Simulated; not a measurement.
# HgSb2: a trial structure relaxed, part 2 of 2

Where does HgSb2 go from the start given, CaC2 type (I4/mmm, No. 139)?

DFT PBE, scalar-relativistic, plane waves, PAW. The steps go on from the part before.

### 4 Full relaxation

The input, input.yaml:

```yaml
crystal:
  lattice:
    - [-2.2142162776, 2.2142162776, 5.6332297311]
    - [2.2142162776, -2.2142162776, 5.6332297311]
    - [2.2142162776, 2.2142162776, -5.6332297311]
  atoms:
    - { symbol: Hg, position: [0.0, 0.0, 0.0] }
    - { symbol: Sb, position: [0.7553014307, 0.7553014307, 0.0] }
    - { symbol: Sb, position: [0.2446985693, 0.2446985693, 0.0] }
basis:
  ecutwfc: 420
kpoints:
  mp_grid: { grid: [14, 14, 14] }
hamiltonian:
  xc: pbe
scf:
  occupations: { method: gaussian, width: 0.1 }
output:
  forces: true
  stress: true
  eigenvalues: true
relax:
  adjacent_minimum: "off"
  f_tol: 0.01
  max_steps: 80
  cell: { stress_tol: 0.05 }
```

The run is started by

```console
dft run input.yaml --threads 1 --pin off --max-ram 2560MiB --backend cpu --events-out ev --progress --plain --runs-dir out
```

Log:

```text
Warning: RAYON_NUM_THREADS=1 ignored (pool sized by the plan → 1); use --threads N
basis.fft_grid_basis auto: the FFT boxes are laid along the combinations [[1, 0, 1], [0, 1, 1], [0, 0, 1]] of the cell's own vectors, 4.428, 4.428 and 6.445 Å long. The dense box has 30×30×45 points. Along the cell's own vectors, as sized, it would have 45×45×45, 2.25 times as many. Of the 16 symmetry operations that the crystal satisfies within crystal.symmetry.tolerance (time reversal apart; of a slab, those that keep its plane) the dense box along the cell's own vectors carries 16, and the one as laid loses 12 of those. basis.fft_grid_basis: typed keeps the cell's own vectors: state it where this run's energies or levels are differenced outside the engine with another run's, or held beside a run that keeps those vectors.
Engine: dft, aarch64-unknown-linux-gnu
Pseudopotentials: kind: paw
Pseudopotential: Hg, paw, valence charge 20, recommended cutoff 420 eV (normal), Hg.paw
Pseudopotential: Sb, paw, valence charge 15, recommended cutoff 420 eV (normal), Sb.paw
Functional definition: PBE
  parameter kappa = 0.804
  parameter beta = 0.06672455060314922
  exchange = pbe_x(kappa = kappa, mu = beta*pi^2/3)
  correlation = pbe_c(beta = beta)
Crystal: 3 atoms, lattice volume = 110.473 Å³
Basis set: ecut = 420 eV, 2163 PW (Γ), FFT grids on a1+a3, a2+a3, a3, exchange–correlation on 60×60×90 points (8 copies of the dense FFT grid, shifted against one another)
Bands: 30, of which v1, the nominal top of the filled ones, is band 25 counted from 1 (24 counted from 0)
Symmetry: 16 space group operations
Space group: I4/mmm (ITA 139), of the structure as read, at distance tolerance 4.8e-5 Å
k-points: 244 of 2744
Non-local potential: Hg, projectors of the file, l = 0: 3, l = 1: 2, l = 2: 2, l = 3: 1
Non-local potential: Sb, projectors of the file, l = 0: 2, l = 1: 2, l = 2: 2, l = 3: 2
PAW form: soft (Blöchl's): semilocal exchange-correlation on the pseudo side does not see the compensation charge
PAW one-centre angular grid: Hg, 590 points (default); XC on 64 Gauss nodes
PAW one-centre angular grid: Sb, 590 points (default); XC on 64 Gauss nodes
Initial density: superposition of atomic densities (neutral atoms: chi_scale 0, normalization atom), corrected by the library's trained network
Initial wavefunctions: pseudopotential atomic-orbital guess
Functional: x = pbe(κ = 0.804, μ = 0.2195149727645171), c = pbe(β = 0.06672455060314922)
SCF iter   1: F=—  HF=-26782.142178 eV  |F-HF|=—  |Δ(HF+E_count)|=         —  Δρ=2.64e-3  dr2=2.67e-2  ethr=1.77e-3  ⟨swp⟩=7.0  Hψ=32765  notcnv=0
preconditioner: auto → LDOS  [metal: Δε(μ)=0.003 eV  Ē_g=8.626 eV  σ=0.100 eV  W_gap=0.02  n_scr=32 (ndim 8)  ℏωp=16.6 eV  f_vac=0.148  D(μ)=0.79/eV (n_scr^D=2)  β→1.0]
SCF iter   2: F=—  HF=-26782.137866 eV  |F-HF|=—  |Δ(HF+E_count)|=   4.31e-3  Δρ=1.76e-3  dr2=9.27e-3  ethr=5.33e-5  ⟨swp⟩=3.0  Hψ=16836  notcnv=0  defer=136
SCF iter   3: F=—  HF=-26782.134913 eV  |F-HF|=—  |Δ(HF+E_count)|=   2.95e-3  Δρ=6.64e-4  dr2=5.35e-4  ethr=1.85e-5  ⟨swp⟩=2.0  Hψ=11630  notcnv=0  defer=136
SCF iter   4: F=—  HF=-26782.134756 eV  |F-HF|=—  |Δ(HF+E_count)|=   1.57e-4  Δρ=1.02e-4  dr2=1.12e-5  ethr=1.07e-6  ⟨swp⟩=2.0  Hψ=12837  notcnv=0  defer=136
SCF iter   5: F=—  HF=-26782.134759 eV  |F-HF|=—  |Δ(HF+E_count)|=   2.74e-6  Δρ=3.14e-5  dr2=8.72e-7  ethr=2.25e-8  ⟨swp⟩=2.2  Hψ=12008  notcnv=0  defer=76
SCF iter   6: F=-26782.134760 eV  HF=-26782.134760 eV  |F-HF|=2.48e-8  |Δ(HF+E_count)|=   6.94e-7  Δρ=6.90e-6  dr2=4.24e-8  ethr=2.00e-10  ⟨swp⟩=9.6  Hψ=36618  notcnv=0
SCF 1 converged in 6 iterations: F = -26782.134760 eV  dr2 = 4.24e-8
relax step   1: F+E_penalty+E_count = -26782.13475978 eV  Δ(F+E_penalty+E_count) = +0.000e0 eV  max|allowed force component| = 2.393e-2 eV/Å  Δτ_max = 0.0000 Å  P = +0.067 GPa  Ω = 110.473 Å³  (6 SCF iters, dr2 threshold 1.00e-7 eV, accepted)
Crystal: 3 atoms, lattice volume = 110.580 Å³
Initial density: handed on by an earlier stage of this run
Initial wavefunctions: those handed on with the density
iter 1 solved again at ethr=7.47e-8 eV; its pass at ethr=3.10e-3 eV (dr2=3.73e-5 eV) is discarded
SCF iter   1: F=—  HF=-26782.134823 eV  |F-HF|=—  |Δ(HF+E_count)|=         —  Δρ=1.59e-4  dr2=4.13e-5  ethr=7.47e-8  ⟨swp⟩=3.0  Hψ=37439  notcnv=0
preconditioner: auto → LDOS  [metal: Δε(μ)=0.011 eV  Ē_g=8.659 eV  σ=0.100 eV  W_gap=0.06  n_scr=32 (ndim 8)  ℏωp=16.6 eV  f_vac=0.154  D(μ)=0.81/eV (n_scr^D=2)  β→1.0]
SCF iter   2: F=—  HF=-26782.134821 eV  |F-HF|=—  |Δ(HF+E_count)|=   1.46e-6  Δρ=1.42e-4  dr2=3.28e-5  ethr=7.47e-8  ⟨swp⟩=2.3  Hψ=13269  notcnv=0
SCF iter   3: F=—  HF=-26782.134811 eV  |F-HF|=—  |Δ(HF+E_count)|=   9.84e-6  Δρ=3.53e-5  dr2=1.27e-6  ethr=6.56e-8  ⟨swp⟩=2.0  Hψ=13121  notcnv=0
SCF iter   4: F=-26782.134811 eV  HF=-26782.134811 eV  |F-HF|=3.38e-9  |Δ(HF+E_count)|=   3.39e-7  Δρ=4.50e-6  dr2=1.65e-8  ethr=1.53e-10  ⟨swp⟩=4.6  Hψ=38613  notcnv=0
SCF 2 converged in 4 iterations: F = -26782.134811 eV  dr2 = 1.65e-8
relax step   2: F+E_penalty+E_count = -26782.13481092 eV  Δ(F+E_penalty+E_count) = -5.114e-5 eV  max|allowed force component| = 1.184e-2 eV/Å  Δτ_max = 0.0043 Å  P = -0.024 GPa  Ω = 110.580 Å³  energy of the carried Pulay correction = -1.990e-5 eV  (4 SCF iters, dr2 threshold 7.66e-8 eV, accepted)
Crystal: 3 atoms, lattice volume = 110.576 Å³
iter 1 solved again at ethr=6.83e-9 eV; its pass at ethr=3.10e-3 eV (dr2=3.41e-6 eV) is discarded
SCF iter   1: F=—  HF=-26782.134837 eV  |F-HF|=—  |Δ(HF+E_count)|=         —  Δρ=5.53e-5  dr2=3.32e-6  ethr=6.83e-9  ⟨swp⟩=3.0  Hψ=38621  notcnv=0
preconditioner: auto → LDOS  [metal: Δε(μ)=0.012 eV  Ē_g=8.659 eV  σ=0.100 eV  W_gap=0.07  n_scr=32 (ndim 8)  ℏωp=16.6 eV  f_vac=0.154  D(μ)=0.81/eV (n_scr^D=2)  β→1.0]
SCF iter   2: F=—  HF=-26782.134835 eV  |F-HF|=—  |Δ(HF+E_count)|=   1.57e-6  Δρ=3.24e-5  dr2=1.81e-6  ethr=6.63e-9  ⟨swp⟩=2.0  Hψ=13191  notcnv=0
SCF iter   3: F=—  HF=-26782.134835 eV  |F-HF|=—  |Δ(HF+E_count)|=   5.01e-7  Δρ=1.32e-5  dr2=1.94e-7  ethr=3.62e-9  ⟨swp⟩=2.0  Hψ=13179  notcnv=0
SCF iter   4: F=-26782.134835 eV  HF=-26782.134835 eV  |F-HF|=1.60e-9  |Δ(HF+E_count)|=   5.65e-8  Δρ=1.66e-6  dr2=3.31e-9  ethr=1.75e-11  ⟨swp⟩=4.3  Hψ=36027  notcnv=0
SCF 3 converged in 4 iterations: F = -26782.134835 eV  dr2 = 3.31e-9
relax step   3: F+E_penalty+E_count = -26782.13483455 eV  Δ(F+E_penalty+E_count) = -2.363e-5 eV  max|allowed force component| = 3.182e-4 eV/Å  Δτ_max = 0.0021 Å  P = +0.001 GPa  Ω = 110.576 Å³  energy of the carried Pulay correction = -1.923e-5 eV  (4 SCF iters, dr2 threshold 8.77e-9 eV, accepted)
Initial wavefunctions: pseudopotential atomic-orbital guess (no wavefunctions were taken with the density)
iter 1 solved again at ethr=1.88e-7 eV; its pass at ethr=3.10e-3 eV (dr2=9.39e-5 eV) is discarded
SCF iter   1: F=—  HF=-26782.134702 eV  |F-HF|=—  |Δ(HF+E_count)|=         —  Δρ=5.55e-5  dr2=8.18e-8  ethr=1.88e-7  ⟨swp⟩=3.7  Hψ=50396  notcnv=0
preconditioner: auto → LDOS  [metal: Δε(μ)=0.011 eV  Ē_g=8.660 eV  σ=0.100 eV  W_gap=0.06  n_scr=32 (ndim 8)  ℏωp=16.6 eV  f_vac=0.154  D(μ)=0.81/eV (n_scr^D=2)  β→1.0]
SCF iter   2: F=—  HF=-26782.134855 eV  |F-HF|=—  |Δ(HF+E_count)|=   1.54e-4  Δρ=2.97e-6  dr2=2.02e-8  ethr=1.64e-10  ⟨swp⟩=3.0  Hψ=13807  notcnv=0
SCF iter   3: F=—  HF=-26782.134855 eV  |F-HF|=—  |Δ(HF+E_count)|=   2.09e-8  Δρ=2.56e-6  dr2=7.95e-9  ethr=4.03e-11  ⟨swp⟩=2.0  Hψ=13196  notcnv=0
SCF iter   4: F=—  HF=-26782.134855 eV  |F-HF|=—  |Δ(HF+E_count)|=   1.76e-8  Δρ=3.75e-7  dr2=3.04e-10  ethr=1.59e-11  ⟨swp⟩=2.0  Hψ=9800  notcnv=0
SCF iter   5: F=-26782.134855 eV  HF=-26782.134855 eV  |F-HF|=3.27e-11  |Δ(HF+E_count)|=  4.51e-10  Δρ=1.30e-7  dr2=2.11e-11  ethr=1.00e-12  ⟨swp⟩=5.7  Hψ=39879  notcnv=0
SCF 4 converged in 5 iterations: F = -26782.134855 eV  dr2 = 2.11e-11
relax step   4: F+E_penalty+E_count = -26782.13485531 eV  Δ(F+E_penalty+E_count) = -2.076e-5 eV  max|allowed force component| = 3.196e-4 eV/Å  Δτ_max = 0.0000 Å  P = +0.001 GPa  Ω = 110.576 Å³  stress off target by 9.88e-3 GPa  SCF on the basis re-selected at this cell (its energy is not comparable with the rows above)  (5 SCF iters)
basis re-selected at this cell: Δ(F+E_penalty+E_count) = -2.076e-5 eV, ΔP = -0.000 GPa vs the last step (what re-selecting the basis moved, of the pressure what is left beyond the Pulay correction that the steps carried, after the strain that the cell walked since its last selection, with what the two solves' SCF thresholds leave and, on support functions, any second-order correction that the steps lacked; it is no measure of the basis error at this ecutwfc). This SCF's stress stands 9.88e-3 GPa from its target on what of the cell is left free (relax.cell.stress_tol is 5.00e-2 GPa) and its largest allowed force component is 3.20e-4 eV/Å (relax.f_tol is 1.00e-2 eV/Å): within both
SCF converged after 5 iterations
Free energy (F): -26782.134855 eV
Harris-Foulkes:  -26782.134855 eV  (|F-HF|=3.27e-11)
Internal energy: -26782.130811 eV  (E = F + TS)
E sigma→0 (E₀):  -26782.132833 eV
Entropy (-TS):   -0.004044 eV (-1.348 meV/atom)
Fermi energy:    7.810089 eV
--- Per-component energies (eV) ---
  E_band       = -935.259483
  E_kinetic    = 1016.707325
  E_local      = -7161.580268  (includes V_loc(G=0)·N_el)
  E_nonlocal   = 795.792755
  E_hartree    = 3148.949929
  E_xc         = -496.405332
  E_vxc        = -453.369731  (∫ρ·V_xc dr)
  E_paw        = -19095.003737  (= ΣΔE_a)
  E_vpaw       = -1430.710717  (= ΣTr[D̂ρ^β])
  E_aug_tail   = 0.000928  (compensation charges beyond the density's cutoff)
  E_ewald      = -4990.592411
  E_smearing   = -0.004044  (= −TS)
  E_closure    = 0.000000  (closes the sum)
  Σ components = -26782.134855   (vs F -26782.134855, Δ=0.00e0)
--- Forces (eV/Å), atoms counted from 1 ---
  atom   1  Hg     0.00000000     0.00000000     0.00000000
  atom   2  Sb     0.00000000    -0.00000000     0.00031962
  atom   3  Sb     0.00000000     0.00000000    -0.00031962
  max |Σ_I F_I| component: 6.94e-18 eV/Å
--- Stress (GPa, compression-positive) ---
       -0.003964       0.000000       0.000000
        0.000000      -0.003964       0.000000
       -0.000000      -0.000000       0.009877
  P = ⅓ Tr σ = 0.0006 GPa (0.006 kbar)
--- Band table (eV; the first three rows and the last of 244) ---
  k-point 0: bands = ["-107.5385", "-56.0357", "-55.9488", "-55.9488", "-21.3699", "-21.3027", "-21.2804", "-21.2523", "-21.2523", "-21.2147", "-21.2133", "-21.2133", "-21.1984", "-21.1495", "-3.7365", "0.4027", "0.5312", "0.5312", "0.6569", "0.7826", "1.3532", "3.7287", "4.5602", "5.3856", "5.3856", "9.7423", "10.8951", "10.8951", "11.0686", "12.2876"]
  k-point 1: bands = ["-107.5385", "-56.0357", "-55.9488", "-55.9488", "-21.3648", "-21.3003", "-21.2784", "-21.2526", "-21.2501", "-21.2167", "-21.2157", "-21.2131", "-21.2002", "-21.1549", "-3.6698", "0.4090", "0.5099", "0.5265", "0.6648", "0.7788", "1.1463", "3.7520", "4.5859", "5.2410", "5.8283", "9.3631", "10.6645", "10.7461", "11.3591", "12.1604"]
  k-point 2: bands = ["-107.5385", "-56.0357", "-55.9488", "-55.9488", "-21.3516", "-21.2936", "-21.2714", "-21.2532", "-21.2438", "-21.2228", "-21.2222", "-21.2126", "-21.2079", "-21.1673", "-3.4729", "0.3809", "0.4281", "0.5128", "0.6873", "0.7668", "0.7682", "3.8136", "4.7558", "4.8877", "6.8778", "8.6867", "9.4200", "10.3220", "12.1492", "12.2565"]
  k-point 243: bands = ["-107.5385", "-56.0357", "-55.9488", "-55.9488", "-21.3699", "-21.3027", "-21.2771", "-21.2526", "-21.2526", "-21.2147", "-21.2131", "-21.2131", "-21.2018", "-21.1495", "-3.4094", "-0.7465", "0.5778", "0.5778", "0.6554", "0.7828", "1.7110", "2.8066", "5.0832", "5.0832", "8.1366", "9.5360", "10.9782", "11.9133", "11.9133", "12.6496"]
--- Relaxed structure (3 steps of the walk, 3 accepted, 1 SCFs on fresh bases) ---
  F+E_penalty+E_count = -26782.13485531 eV   max|allowed force component| = 3.196e-4 eV/Å   (the final SCF, on the basis selected at the relaxed cell)
  cell:  # Å, volume = 110.5765 Å³
    - [-2.2145487802207975, 2.2145487802207975, 5.636794643994813]
    - [2.2145487802207975, -2.2145487802207975, 5.636794643994813]
    - [2.2145487802207975, 2.2145487802207975, -5.636794643994813]
  atoms:
    - { symbol: Hg, position: [4.530219215030511e-37, 1.0982950209439596e-34, 1.1028252401589901e-34] }
    - { symbol: Sb, position: [0.7551009705195773, 0.7551009705195773, -1.0434556529872448e-34] }
    - { symbol: Sb, position: [0.24489902948042278, 0.24489902948042278, -6.974962198820371e-35] }
```

It took 2.4 min on 1 thread of Arm Neoverse V2, shared host; peak memory 0.81 GiB.

Relaxation path:

```csv
step,E - E(step 1) (eV/cell),largest force component (eV/Å),pressure (GPa),volume (Å³)
1,0.0000,0.0239,0.07,110.47
2,-0.0001,0.0118,-0.02,110.58
3,-0.0001,0.0003,0.00,110.58
4,-0.0001,0.0003,0.00,110.58
```

Step 1 is the start. Step 4 repeats the geometry before it on a plane-wave basis chosen anew for that cell, so its energy need not be comparable with the rows above.

Lengths and angles in the start's conventional setting:

|  | before | after | change |
| --- | --- | --- | --- |
| a (Å) | 4.428 | 4.429 | 0.0 % |
| b (Å) | 4.428 | 4.429 | 0.0 % |
| c (Å) | 11.266 | 11.274 | +0.1 % |
| volume (Å³/atom) | 36.82 | 36.86 | +0.1 % |
| shortest distance (Å) | 2.757 | 2.761 | +0.1 % |
| space group (0.01 Å) | I4/mmm | I4/mmm | same |

The run keeps the 16 symmetry operations of the start, so it could not have lowered the symmetry.

### 5 Changed: ecutrho_ratio 4, occupations.method methfessel_paxton, occupations.width 0.2, lower_state_search off

Changes to input.yaml since step 4:

```diff
@@ -11,2 +11,3 @@
   ecutwfc: 420
+  ecutrho_ratio: 4
 kpoints:
@@ -16,7 +17,8 @@
 scf:
-  occupations: { method: gaussian, width: 0.1 }
+  occupations: { method: methfessel_paxton, width: 0.2 }
+  lower_state_search: "off"
 output:
   forces: true
+  eigenvalues: true
   stress: true
-  eigenvalues: true
 relax:
```

The run is started by

```console
dft run input.yaml --threads 1 --pin off --max-ram 2560MiB --backend cpu --events-out ev --progress --plain --runs-dir out
```

Log (excerpt; [...] marks lines left out):

```text
Warning: RAYON_NUM_THREADS=1 ignored (pool sized by the plan → 1); use --threads N
[...]
Pseudopotentials: kind: paw
Pseudopotential: Hg, paw, valence charge 20, recommended cutoff 420 eV (normal), Hg.paw
Pseudopotential: Sb, paw, valence charge 15, recommended cutoff 420 eV (normal), Sb.paw
Functional definition: PBE
[...]
Crystal: 3 atoms, lattice volume = 110.473 Å³
Basis set: ecut = 420 eV, 2163 PW (Γ), FFT grids on a1+a3, a2+a3, a3, exchange–correlation on 60×60×90 points (8 copies of the dense FFT grid, shifted against one another)
Bands: 30, of which v1, the nominal top of the filled ones, is band 25 counted from 1 (24 counted from 0)
Symmetry: 16 space group operations
Space group: I4/mmm (ITA 139), of the structure as read, at distance tolerance 4.8e-5 Å
k-points: 244 of 2744
[...]
  atom   3  Sb     0.00000000    -0.00000000    -0.00018025
[...]
--- Stress (GPa, compression-positive) ---
       -0.003902       0.000000       0.000000
        0.000000      -0.003902       0.000000
        0.000000       0.000000       0.008882
  P = ⅓ Tr σ = 0.0004 GPa (0.004 kbar)
--- Band table (eV; the first three rows and the last of 244) ---
[...]
--- Relaxed structure (3 steps of the walk, 3 accepted, 1 SCFs on fresh bases) ---
  F+E_penalty+E_count = -26782.13224503 eV   max|allowed force component| = 1.802e-4 eV/Å   (the final SCF, on the basis selected at the relaxed cell)
  cell:  # Å, volume = 110.5809 Å³
    - [-2.2147094536505185, 2.2147094536505185, 5.636203177325671]
    - [2.2147094536505185, -2.2147094536505185, 5.636203177325671]
    - [2.2147094536505185, 2.2147094536505185, -5.636203177325671]
  atoms:
    - { symbol: Hg, position: [2.5662061830470683e-20, 2.5662061830470677e-20, -1.978431672814106e-36] }
    - { symbol: Sb, position: [0.7551017382877316, 0.7551017382877316, -3.932836236257192e-36] }
    - { symbol: Sb, position: [0.2448982617122683, 0.2448982617122683, -6.850338844949248e-36] }
```

Wall time 2.5 min (1 thread of Arm Neoverse V2, shared host); peak memory 0.8 GiB.

| run | ending | energy change | pressure (GPa) | gap (eV) | force (eV/Å) | cycles | time |
| --- | --- | --- | --- | --- | --- | --- | --- |
| step 4 | converged | 0 | 0.0 | 0.00 | 0.00 | - | 2.4 min |
| variant | converged | 0.0 meV/atom (σ→0) | 0.0 | 0.00 | 0.00 | 19 | 2.5 min |

Changing the smearing and search for lower states leaves the energy as it was (0.0 meV/atom).

### 6 Results

What follows sums up all 2 parts. Changes of volume or cell count from the first structure of part 1.

Formation energies count from the elements, computed with the same settings in runs not shown here.

| quantity | value |
| --- | --- |
| cell (conventional) | a = 4.429 Å, b = 4.429 Å, c = 11.274 Å, α = 90.00°, β = 90.00°, γ = 90.00° |
| space group | I4/mmm (No. 139) |
| volume | 36.86 Å³/atom |
| gap on the mesh | none (metal) |
| formation energy from the elements | +0.095 eV/atom |

In words: The space group stayed I4/mmm, and from the first guess the volume went from 28.37 to 36.86 Å³/atom. The formation energy of +0.09 eV/atom is positive, so the elements lie lower than this structure; another structure of the compound can lie lower. The runs treat Hg, Sb without spin-orbit coupling. Where forces pass 15 eV/Å atoms stand far too close, the PAW spheres overlap strongly and those numbers are rough.
